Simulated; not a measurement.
# ZnAg: structure types compared, part 2 of 3

Which of 2 starting structures gives the lowest energy for ZnAg? Each is relaxed alike.

DFT PBE, scalar-relativistic, plane waves, PAW. Earlier steps stand in the parts before.

### 4 The relaxation (candidate A)


The input, input.yaml:

```yaml
crystal:
  lattice:
    - [4.5549598153, 0.0, 0.0]
    - [-2.2774799077, 3.9447109133, 0.0]
    - [0.0, 0.0, 5.1249888117]
  atoms:
    - { symbol: Zn, position: [0.3333333333, 0.6666666667, 0.75] }
    - { symbol: Zn, position: [0.6666666667, 0.3333333333, 0.25] }
    - { symbol: Ag, position: [0.3333333333, 0.6666666667, 0.25] }
    - { symbol: Ag, position: [0.6666666667, 0.3333333333, 0.75] }
basis:
  ecutwfc: 420
kpoints:
  mp_grid: { grid: [12, 12, 10] }
hamiltonian:
  xc: pbe
scf:
  occupations: { method: gaussian, width: 0.1 }
output:
  forces: true
  stress: true
  eigenvalues: true
relax:
  adjacent_minimum: "off"
  f_tol: 0.01
  max_steps: 80
  cell: { stress_tol: 0.05 }
```

On the command line:

```bash
$ dft run input.yaml --threads 1 --pin off --max-ram 2560MiB --backend cpu --events-out ev --progress --plain --runs-dir out
```

Output:

```text
Warning: RAYON_NUM_THREADS=1 ignored (pool sized by the plan → 1); use --threads N
Engine: dft, aarch64-unknown-linux-gnu
Pseudopotentials: kind: paw
Pseudopotential: Zn, paw, valence charge 12, recommended cutoff 420 eV (normal), Zn.paw
Pseudopotential: Ag, paw, valence charge 19, recommended cutoff 420 eV (normal), Ag.paw
Functional definition: PBE
  parameter kappa = 0.804
  parameter beta = 0.06672455060314922
  exchange = pbe_x(kappa = kappa, mu = beta*pi^2/3)
  correlation = pbe_c(beta = beta)
Crystal: 4 atoms, lattice volume = 92.086 Å³
Basis set: ecut = 420 eV, 1823 PW (Γ), exchange–correlation on 64×64×72 points (8 copies of the dense FFT grid, shifted against one another)
Bands: 38, of which v1, the nominal top of the filled ones, is band 31 counted from 1 (30 counted from 0)
Symmetry: 24 space group operations
Space group: P63/mmc (ITA 194), of the structure as read, at distance tolerance 4.5e-5 Å
k-points: 114 of 1440
Non-local potential: Zn, projectors of the file, l = 0: 2, l = 1: 2, l = 2: 3, l = 3: 1
Non-local potential: Ag, projectors of the file, l = 0: 3, l = 1: 2, l = 2: 2, l = 3: 1
PAW form: soft (Blöchl's): semilocal exchange-correlation on the pseudo side does not see the compensation charge
PAW one-centre angular grid: Zn, 590 points (default); XC on 64 Gauss nodes
PAW one-centre angular grid: Ag, 590 points (default); XC on 64 Gauss nodes
Initial density: superposition of atomic densities (neutral atoms: chi_scale 0, normalization atom), corrected by the library's trained network
Initial wavefunctions: pseudopotential atomic-orbital guess
Functional: x = pbe(κ = 0.804, μ = 0.2195149727645171), c = pbe(β = 0.06672455060314922)
SCF iter   1: F=—  HF=-21817.887599 eV  |F-HF|=—  |Δ(HF+E_count)|=         —  Δρ=1.31e-3  dr2=1.22e-3  ethr=1.77e-3  ⟨swp⟩=6.2  Hψ=16641  notcnv=0  defer=16
preconditioner: auto → LDOS  [metal: Δε(μ)=0.058 eV  Ē_g=9.908 eV  σ=0.100 eV  W_gap=0.30  n_scr=22 (ndim 8)  ℏωp=26.2 eV  f_vac=0.137  D(μ)=1.22/eV (n_scr^D=2)  β→1.0]
SCF iter   2: F=—  HF=-21817.890163 eV  |F-HF|=—  |Δ(HF+E_count)|=   2.56e-3  Δρ=1.41e-3  dr2=1.00e-3  ethr=1.96e-6  ⟨swp⟩=2.7  Hψ=9432  notcnv=0  defer=76
SCF iter   3: F=—  HF=-21817.889938 eV  |F-HF|=—  |Δ(HF+E_count)|=   2.25e-4  Δρ=9.13e-4  dr2=4.48e-4  ethr=1.62e-6  ⟨swp⟩=2.0  Hψ=6725  notcnv=0  defer=76
SCF iter   4: F=—  HF=-21817.889738 eV  |F-HF|=—  |Δ(HF+E_count)|=   2.00e-4  Δρ=3.46e-4  dr2=6.75e-5  ethr=7.22e-7  ⟨swp⟩=2.0  Hψ=5523  notcnv=0  defer=76
SCF iter   5: F=—  HF=-21817.889707 eV  |F-HF|=—  |Δ(HF+E_count)|=   3.09e-5  Δρ=8.60e-5  dr2=5.36e-6  ethr=1.09e-7  ⟨swp⟩=2.2  Hψ=6578  notcnv=0  defer=76
SCF iter   6: F=—  HF=-21817.889706 eV  |F-HF|=—  |Δ(HF+E_count)|=   1.82e-6  Δρ=1.14e-5  dr2=1.04e-7  ethr=8.64e-9  ⟨swp⟩=2.0  Hψ=6731  notcnv=0  defer=76
SCF iter   7: F=-21817.889706 eV  HF=-21817.889706 eV  |F-HF|=3.49e-10  |Δ(HF+E_count)|=   1.33e-8  Δρ=1.20e-6  dr2=1.93e-9  ethr=1.61e-10  ⟨swp⟩=8.2  Hψ=18379  notcnv=0
SCF 1 converged in 7 iterations: F = -21817.889706 eV  dr2 = 1.93e-9
relax step   1: F+E_penalty+E_count = -21817.88970568 eV  Δ(F+E_penalty+E_count) = +0.000e0 eV  max|allowed force component| = 8.327e-17 eV/Å  Δτ_max = 0.0000 Å  P = +0.314 GPa  Ω = 92.086 Å³  (7 SCF iters, dr2 threshold 1.00e-7 eV, accepted)
Crystal: 4 atoms, lattice volume = 92.433 Å³
Initial density: handed on by an earlier stage of this run
Initial wavefunctions: those handed on with the density
iter 1 solved again at ethr=2.47e-7 eV; its pass at ethr=3.10e-3 eV (dr2=1.53e-4 eV) is discarded
SCF iter   1: F=—  HF=-21817.891228 eV  |F-HF|=—  |Δ(HF+E_count)|=         —  Δρ=4.03e-4  dr2=1.82e-4  ethr=2.47e-7  ⟨swp⟩=3.1  Hψ=20247  notcnv=0
preconditioner: auto → LDOS  [metal: Δε(μ)=0.047 eV  Ē_g=9.898 eV  σ=0.100 eV  W_gap=0.26  n_scr=22 (ndim 8)  ℏωp=26.2 eV  f_vac=0.139  D(μ)=1.30/eV (n_scr^D=2)  β→1.0]
SCF iter   2: F=—  HF=-21817.891249 eV  |F-HF|=—  |Δ(HF+E_count)|=   2.11e-5  Δρ=5.64e-4  dr2=2.51e-4  ethr=2.47e-7  ⟨swp⟩=2.0  Hψ=7864  notcnv=0
SCF iter   3: F=—  HF=-21817.891185 eV  |F-HF|=—  |Δ(HF+E_count)|=   6.42e-5  Δρ=1.08e-4  dr2=7.54e-6  ethr=2.47e-7  ⟨swp⟩=2.0  Hψ=7858  notcnv=0
SCF iter   4: F=—  HF=-21817.891183 eV  |F-HF|=—  |Δ(HF+E_count)|=   1.88e-6  Δρ=4.46e-5  dr2=1.15e-6  ethr=1.22e-8  ⟨swp⟩=2.0  Hψ=6857  notcnv=0
SCF iter   5: F=-21817.891183 eV  HF=-21817.891182 eV  |F-HF|=1.83e-8  |Δ(HF+E_count)|=   5.50e-7  Δρ=6.34e-6  dr2=2.53e-8  ethr=6.45e-10  ⟨swp⟩=5.1  Hψ=17529  notcnv=0
SCF 2 converged in 5 iterations: F = -21817.891183 eV  dr2 = 2.53e-8
relax step   2: F+E_penalty+E_count = -21817.89118250 eV  Δ(F+E_penalty+E_count) = -1.477e-3 eV  max|allowed force component| = 7.748e-17 eV/Å  Δτ_max = 0.0000 Å  P = +0.064 GPa  Ω = 92.433 Å³  energy of the carried Pulay correction = -1.482e-4 eV  (5 SCF iters, dr2 threshold 4.00e-7 eV, accepted)
Crystal: 4 atoms, lattice volume = 92.501 Å³
iter 1 solved again at ethr=2.30e-8 eV; its pass at ethr=3.10e-3 eV (dr2=1.43e-5 eV) is discarded
SCF iter   1: F=—  HF=-21817.891287 eV  |F-HF|=—  |Δ(HF+E_count)|=         —  Δρ=1.04e-4  dr2=1.01e-5  ethr=2.30e-8  ⟨swp⟩=3.0  Hψ=20342  notcnv=0
preconditioner: auto → LDOS  [metal: Δε(μ)=0.041 eV  Ē_g=9.890 eV  σ=0.100 eV  W_gap=0.23  n_scr=22 (ndim 8)  ℏωp=26.2 eV  f_vac=0.138  D(μ)=1.33/eV (n_scr^D=8)  β→1.0]
SCF iter   2: F=—  HF=-21817.891288 eV  |F-HF|=—  |Δ(HF+E_count)|=   9.01e-7  Δρ=1.20e-4  dr2=1.12e-5  ethr=1.62e-8  ⟨swp⟩=2.0  Hψ=7862  notcnv=0
SCF iter   3: F=—  HF=-21817.891285 eV  |F-HF|=—  |Δ(HF+E_count)|=   2.67e-6  Δρ=3.82e-5  dr2=9.60e-7  ethr=1.62e-8  ⟨swp⟩=2.0  Hψ=7849  notcnv=0
SCF iter   4: F=-21817.891284 eV  HF=-21817.891285 eV  |F-HF|=1.94e-7  |Δ(HF+E_count)|=   2.56e-7  Δρ=1.45e-5  dr2=1.37e-7  ethr=2.89e-10  ⟨swp⟩=3.0  Hψ=18310  notcnv=0
SCF 3 converged in 4 iterations: F = -21817.891284 eV  dr2 = 1.37e-7
relax step   3: F+E_penalty+E_count = -21817.89128442 eV  Δ(F+E_penalty+E_count) = -1.019e-4 eV  max|allowed force component| = 1.261e-16 eV/Å  Δτ_max = 0.0000 Å  P = +0.001 GPa  Ω = 92.501 Å³  energy of the carried Pulay correction = -1.799e-4 eV  (4 SCF iters, dr2 threshold 1.79e-7 eV, accepted)
Initial wavefunctions: pseudopotential atomic-orbital guess (no wavefunctions were taken with the density)
iter 1 solved again at ethr=8.95e-8 eV; its pass at ethr=3.10e-3 eV (dr2=5.55e-5 eV) is discarded
SCF iter   1: F=—  HF=-21817.891382 eV  |F-HF|=—  |Δ(HF+E_count)|=         —  Δρ=6.42e-5  dr2=1.91e-7  ethr=8.95e-8  ⟨swp⟩=3.2  Hψ=27719  notcnv=0
preconditioner: auto → LDOS  [metal: Δε(μ)=0.041 eV  Ē_g=9.889 eV  σ=0.100 eV  W_gap=0.23  n_scr=22 (ndim 8)  ℏωp=26.2 eV  f_vac=0.138  D(μ)=1.33/eV (n_scr^D=8)  β→1.0]
SCF iter   2: F=—  HF=-21817.891457 eV  |F-HF|=—  |Δ(HF+E_count)|=   7.46e-5  Δρ=3.96e-5  dr2=8.69e-7  ethr=3.09e-10  ⟨swp⟩=2.2  Hψ=8224  notcnv=0
SCF iter   3: F=—  HF=-21817.891456 eV  |F-HF|=—  |Δ(HF+E_count)|=   4.37e-7  Δρ=8.77e-6  dr2=4.15e-8  ethr=3.09e-10  ⟨swp⟩=2.0  Hψ=6952  notcnv=0
SCF iter   4: F=—  HF=-21817.891456 eV  |F-HF|=—  |Δ(HF+E_count)|=   1.98e-8  Δρ=1.61e-6  dr2=1.98e-9  ethr=6.70e-11  ⟨swp⟩=2.0  Hψ=6546  notcnv=0
SCF iter   5: F=—  HF=-21817.891456 eV  |F-HF|=—  |Δ(HF+E_count)|=  7.13e-10  Δρ=3.72e-7  dr2=1.23e-10  ethr=3.20e-12  ⟨swp⟩=2.3  Hψ=6983  notcnv=0
SCF iter   6: F=-21817.891456 eV  HF=-21817.891456 eV  |F-HF|=7.28e-12  |Δ(HF+E_count)|=  5.02e-10  Δρ=6.01e-8  dr2=5.21e-12  ethr=1.00e-12  ⟨swp⟩=4.1  Hψ=14727  notcnv=0
SCF 4 converged in 6 iterations: F = -21817.891456 eV  dr2 = 5.21e-12
relax step   4: F+E_penalty+E_count = -21817.89145613 eV  Δ(F+E_penalty+E_count) = -1.717e-4 eV  max|allowed force component| = 1.469e-16 eV/Å  Δτ_max = 0.0000 Å  P = -0.000 GPa  Ω = 92.501 Å³  stress off target by 7.85e-3 GPa  SCF on the basis re-selected at this cell (its energy is not comparable with the rows above)  (6 SCF iters)
basis re-selected at this cell: Δ(F+E_penalty+E_count) = -1.717e-4 eV, ΔP = -0.002 GPa vs the last step (what re-selecting the basis moved, of the pressure what is left beyond the Pulay correction that the steps carried, after the strain that the cell walked since its last selection, with what the two solves' SCF thresholds leave and, on support functions, any second-order correction that the steps lacked; it is no measure of the basis error at this ecutwfc). This SCF's stress stands 7.85e-3 GPa from its target on what of the cell is left free (relax.cell.stress_tol is 5.00e-2 GPa) and its largest allowed force component is 1.47e-16 eV/Å (relax.f_tol is 1.00e-2 eV/Å): within both
SCF converged after 6 iterations
Free energy (F): -21817.891456 eV
Harris-Foulkes:  -21817.891456 eV  (|F-HF|=7.28e-12)
Internal energy: -21817.884815 eV  (E = F + TS)
E sigma→0 (E₀):  -21817.888136 eV
Entropy (-TS):   -0.006641 eV (-1.660 meV/atom)
Fermi energy:    8.750416 eV
--- Per-component energies (eV) ---
  E_band       = -749.532695
  E_kinetic    = 1314.438000
  E_local      = -10116.669076  (includes V_loc(G=0)·N_el)
  E_nonlocal   = 1382.476674
  E_hartree    = 4425.714761
  E_xc         = -642.358567
  E_vxc        = -570.965369  (∫ρ·V_xc dr)
  E_paw        = -11455.394044  (= ΣΔE_a)
  E_vpaw       = -1610.242587  (= ΣTr[D̂ρ^β])
  E_aug_tail   = -0.000033  (compensation charges beyond the density's cutoff)
  E_ewald      = -6726.092530
  E_smearing   = -0.006641  (= −TS)
  E_closure    = 0.000000  (closes the sum)
  Σ components = -21817.891456   (vs F -21817.891456, Δ=0.00e0)
--- Forces (eV/Å), atoms counted from 1 ---
  atom   1  Zn    -0.00000000    -0.00000000     0.00000000
  atom   2  Zn     0.00000000     0.00000000    -0.00000000
  atom   3  Ag     0.00000000    -0.00000000     0.00000000
  atom   4  Ag     0.00000000     0.00000000    -0.00000000
  max |Σ_I F_I| component: 2.31e-17 eV/Å
--- Stress (GPa, compression-positive) ---
       -0.004473       0.000000       0.000000
        0.000000      -0.004473      -0.000000
       -0.000000      -0.000000       0.007847
  P = ⅓ Tr σ = -0.0004 GPa (-0.004 kbar)
--- Band table (eV; the first three rows and the last of 114) ---
  k-point 0: bands = ["-83.5392", "-83.5389", "-47.0538", "-47.0487", "-46.9937", "-46.9937", "-46.9914", "-46.9914", "1.1160", "1.4330", "1.5041", "1.5041", "1.6592", "1.7006", "1.7006", "1.7218", "1.7218", "1.8236", "1.8236", "2.8292", "3.9354", "3.9354", "3.9876", "3.9876", "4.2505", "4.2505", "4.4551", "4.4551", "4.7262", "7.7722", "9.2943", "11.3761", "11.3761", "12.5024", "14.6413", "14.6413", "14.7608", "15.7727"]
  k-point 1: bands = ["-83.5392", "-83.5389", "-47.0536", "-47.0489", "-46.9936", "-46.9936", "-46.9915", "-46.9915", "1.1673", "1.4548", "1.5153", "1.5153", "1.6919", "1.6978", "1.6978", "1.7241", "1.7241", "1.8269", "1.8269", "2.8404", "3.9132", "3.9132", "3.9642", "3.9642", "4.2667", "4.2667", "4.4566", "4.4566", "4.6665", "7.0729", "10.0820", "11.4610", "11.4610", "12.5362", "14.5220", "14.6961", "14.6961", "15.9271"]
  k-point 2: bands = ["-83.5392", "-83.5389", "-47.0534", "-47.0493", "-46.9935", "-46.9935", "-46.9916", "-46.9916", "1.2967", "1.5094", "1.5456", "1.5456", "1.6908", "1.6908", "1.7317", "1.7317", "1.8107", "1.8331", "1.8331", "2.8811", "3.8615", "3.8615", "3.9047", "3.9047", "4.3036", "4.3036", "4.4576", "4.4576", "4.4977", "6.0251", "11.3540", "11.7093", "11.7093", "12.6834", "14.0597", "14.8437", "14.8437", "15.4211"]
  k-point 113: bands = ["-83.5391", "-83.5391", "-47.0515", "-47.0515", "-46.9926", "-46.9926", "-46.9926", "-46.9926", "1.5469", "1.5469", "1.6401", "1.6401", "1.6628", "1.6628", "1.6846", "1.6846", "1.7289", "1.7289", "3.5496", "3.5496", "3.5947", "3.5947", "4.0418", "4.0418", "4.1093", "4.1093", "4.4495", "4.4495", "6.2140", "6.2140", "6.9949", "6.9949", "9.3483", "9.3483", "16.7151", "16.7151", "18.1581", "18.1581"]
--- Relaxed structure (3 steps of the walk, 3 accepted, 1 SCFs on fresh bases) ---
  F+E_penalty+E_count = -21817.89145613 eV   max|allowed force component| = 1.469e-16 eV/Å   (the final SCF, on the basis selected at the relaxed cell)
  cell:  # Å, volume = 92.5011 Å³
    - [4.551801821447976, 2.884756214275277e-11, -2.5901975470676238e-34]
    - [-2.2759009107489705, 3.941976010351802, 8.024629403418078e-34]
    - [-2.9143469947686114e-34, 8.743040984305834e-34, 5.155246929949261]
  atoms:
    - { symbol: Zn, position: [0.3333333333333333, 0.6666666666666666, 0.7500000000000001] }
    - { symbol: Zn, position: [0.6666666666666666, 0.3333333333333333, 0.25000000000000006] }
    - { symbol: Ag, position: [0.3333333333333333, 0.6666666666666666, 0.25000000000000006] }
    - { symbol: Ag, position: [0.6666666666666666, 0.3333333333333333, 0.7500000000000001] }
```

Wall time 94 s (1 thread of Arm Neoverse V1, shared host); peak memory 0.56 GiB.

The steps of the relaxation:

| step | energy from step 1 (eV/cell) | largest force component (eV/Å) | pressure (GPa) | volume (Å³) |
| --- | --- | --- | --- | --- |
| 1 | 0.0000 | 0.0000 | 0.31 | 92.09 |
| 2 | -0.0015 | 0.0000 | 0.06 | 92.43 |
| 3 | -0.0016 | 0.0000 | 0.00 | 92.50 |
| 4 | -0.0017 | 0.0000 | 0.00 | 92.50 |

Step 1 is the start. Step 4 repeats the geometry before it on a plane-wave basis chosen anew for that cell, so its energy need not be comparable with the rows above.

|  | before | after | change |
| --- | --- | --- | --- |
| a (Å) | 4.555 | 4.552 | -0.1 % |
| b (Å) | 4.555 | 4.552 | -0.1 % |
| c (Å) | 5.125 | 5.155 | +0.6 % |
| volume (Å³/atom) | 23.02 | 23.13 | +0.5 % |
| shortest distance (Å) | 2.562 | 2.578 | +0.6 % |
| space group (0.01 Å) | P6_3/mmc | P6_3/mmc | same |

The run keeps the 24 symmetry operations of the start, so it could not have lowered the symmetry.

### 5 Candidate B: rock salt type (Fm-3m, No. 225)

Symmetry: Fm-3m, No. 225, cubic system. The conventional cell has a = 5.003 Å, b = 5.003 Å, c = 5.003 Å, α = 90.00°, β = 90.00°, γ = 90.00°. Zn (site symmetry m-3m) is surrounded by 6 Ag at 2.50 Å. Around Ag (site symmetry m-3m) lie 6 Zn at 2.50 Å.

```cif
data_structure
_symmetry_space_group_name_H-M 'Fm-3m'
_symmetry_Int_Tables_number 225
_cell_length_a 5.0027
_cell_length_b 5.0027
_cell_length_c 5.0027
_cell_angle_alpha 90.000
_cell_angle_beta 90.000
_cell_angle_gamma 90.000
_cell_volume 125.20
loop_
_atom_site_label
_atom_site_type_symbol
_atom_site_symmetry_multiplicity
_atom_site_Wyckoff_symbol
_atom_site_fract_x
_atom_site_fract_y
_atom_site_fract_z
_atom_site_occupancy
Zn1 Zn 4 a 0.00000 0.00000 0.00000 1
Ag1 Ag 4 b 0.50000 0.00000 0.00000 1
```

### 6 Quick check of gap, pressure and forces (candidate B)

The input, input.yaml:

```yaml
crystal:
  lattice:
    - [0.0, 2.5013303218, 2.5013303218]
    - [2.5013303218, 0.0, 2.5013303218]
    - [2.5013303218, 2.5013303218, 0.0]
  atoms:
    - { symbol: Zn, position: [0.0, 0.0, 0.0] }
    - { symbol: Ag, position: [0.5, 0.5, 0.5] }
basis:
  ecutwfc: 420
kpoints:
  mp_grid: { grid: [6, 6, 6] }
hamiltonian:
  xc: pbe
scf:
  occupations: { method: gaussian, width: 0.1 }
  lower_state_search: "off"
output:
  forces: true
  stress: true
  eigenvalues: true
```

On the command line:

```bash
$ dft run input.yaml --threads 1 --pin off --max-ram 2560MiB --backend cpu --events-out ev --progress --plain --runs-dir out
```

Output (excerpt; [...] marks lines left out):

```text
[...]
SCF converged after 6 iterations
Free energy (F): -10908.812108 eV
[...]
E sigma→0 (E₀):  -10908.810705 eV
Entropy (-TS):   -0.002806 eV (-1.403 meV/atom)
Fermi energy:    15.433129 eV
[...]
--- Forces (eV/Å), atoms counted from 1 ---
  atom   1  Zn    -0.00000000     0.00000000     0.00000000
  atom   2  Ag     0.00000000    -0.00000000    -0.00000000
[...]
--- Stress (GPa, compression-positive) ---
       19.910406       0.000000       0.000000
       -0.000000      19.910406       0.000000
        0.000000       0.000000      19.910406
  P = ⅓ Tr σ = 19.9104 GPa (199.104 kbar)
--- Band table (eV; the first three rows and the last of 16) ---
  k-point 0: bands = ["-77.7958", "-41.2679", "-41.2679", "-41.2679", "5.6517", "6.8278", "6.8278", "7.2146", "7.2146", "7.2146", "10.1596", "10.1596", "10.1596", "10.7745", "10.7745", "22.3869", "22.3869", "22.3869", "25.5038", "28.9470"]
[...]
```

It took 0.86 s on 1 thread of Arm Neoverse V1, shared host; peak memory 0.27 GiB.

The probe gives pressure 19.9 GPa, largest force 0.00 eV/Å, gap on this mesh none (metal). Stress or forces are large, so a loose relaxation on a coarse mesh comes first.

(Continued in part 3 of 3.)
